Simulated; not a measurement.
# Mo2WS6: the cost of one run

Program: an electronic-structure code. Level of theory: DFT PBE, scalar-relativistic, plane waves, PAW. These are calculated values, not measurements.

1 further run of the same task is left out (set aside as unsound or not needed).

### Step 1. The starting structure

Symmetry: P-62m, No. 189, hexagonal system. The conventional cell has a = 5.520 Å, b = 5.520 Å, c = 7.892 Å, α = 90.00°, β = 90.00°, γ = 120.00°. Mo (site symmetry -6) has 6 S at 2.42 Å as nearest neighbours. Around W (site symmetry -62m) lie 6 S at 2.41 Å. S (site symmetry m) has 1 W at 2.41 Å and 2 Mo at 2.42 Å as nearest neighbours.

Structure file:

```xyz
9
Lattice="5.5200 0.0000 0.0000 -2.7600 4.7804 0.0000 0.0000 0.0000 7.8924" Properties=species:S:1:pos:R:3 pbc="T T T"
Mo    0.0000    3.1870    0.0000
Mo    2.7600    1.5935    0.0000
W     0.0000    0.0000    0.0000
S     1.8371    0.0000    1.5644
S    -0.9186    1.5910    1.5644
S     1.8414    3.1894    1.5644
S     1.8371    0.0000    6.3280
S    -0.9186    1.5910    6.3280
S     1.8414    3.1894    6.3280
```

The cell was relaxed beforehand at this level, from a generated guess; it is a trial structure. At a tolerance of 0.02 Å it has space group P-62m (No. 189); it has 23.14 Å³/atom, an uncorrected energy of -0.87 eV/atom over the elements.

### Step 2. Electronic structure at the relaxed geometry

Contents of input.yaml:

```yaml
crystal:
  lattice:
    - [5.5199669965, 0.0, 0.0]
    - [-2.7599834982, 4.780431647, 0.0]
    - [0.0, 0.0, 7.8924044443]
  atoms:
    - { symbol: Mo, position: [0.3333333333, 0.6666666667, 0.0] }
    - { symbol: Mo, position: [0.6666666667, 0.3333333333, 0.0] }
    - { symbol: W, position: [0.0, 0.0, 0.0] }
    - { symbol: S, position: [0.3328122988, 0.0, 0.1982148611] }
    - { symbol: S, position: [0.0, 0.3328122988, 0.1982148611] }
    - { symbol: S, position: [0.6671877012, 0.6671877012, 0.1982148611] }
    - { symbol: S, position: [0.3328122988, 0.0, 0.8017851389] }
    - { symbol: S, position: [0.0, 0.3328122988, 0.8017851389] }
    - { symbol: S, position: [0.6671877012, 0.6671877012, 0.8017851389] }
basis:
  ecutwfc: 420
kpoints:
  mp_grid: { grid: [6, 6, 4] }
  band_path:
    path:
      - [[0.0, 0.0, 0.0], [0.5, 0.0, 0.0], [0.33333333, 0.33333333, 0.0], [0.0, 0.0, 0.0], [0.0, 0.0, 0.5], [0.5, 0.0, 0.5], [0.33333333, 0.33333333, 0.5], [0.0, 0.0, 0.5]]
      - [[0.5, 0.0, 0.5], [0.5, 0.0, 0.0]]
      - [[0.33333333, 0.33333333, 0.5], [0.33333333, 0.33333333, 0.0]]
    npoints: 14
hamiltonian:
  xc: pbe
scf:
  occupations: { method: gaussian, width: 0.02 }
  n_extra_bands: 22
output:
  forces: true
  stress: true
  eigenvalues: true
  populations: true
  dos: { projected: true, de: 0.02, nscf_kmesh: { grid: [9, 9, 6] } }
  bader: true
  write_density: true
  write_potential: true
  elf: true
  volumetric_format: npy
```

Run with:

```console
$ dft run input.yaml --threads 1 --pin off --max-ram 2560MiB --backend cpu --events-out ev --progress --plain --runs-dir out
```

What time and memory should one allow on 1 thread of Intel Xeon Platinum 8375C at 2.90GHz (Ice Lake), shared host?

About 3.9 min, with a peak of 1.1 GiB.
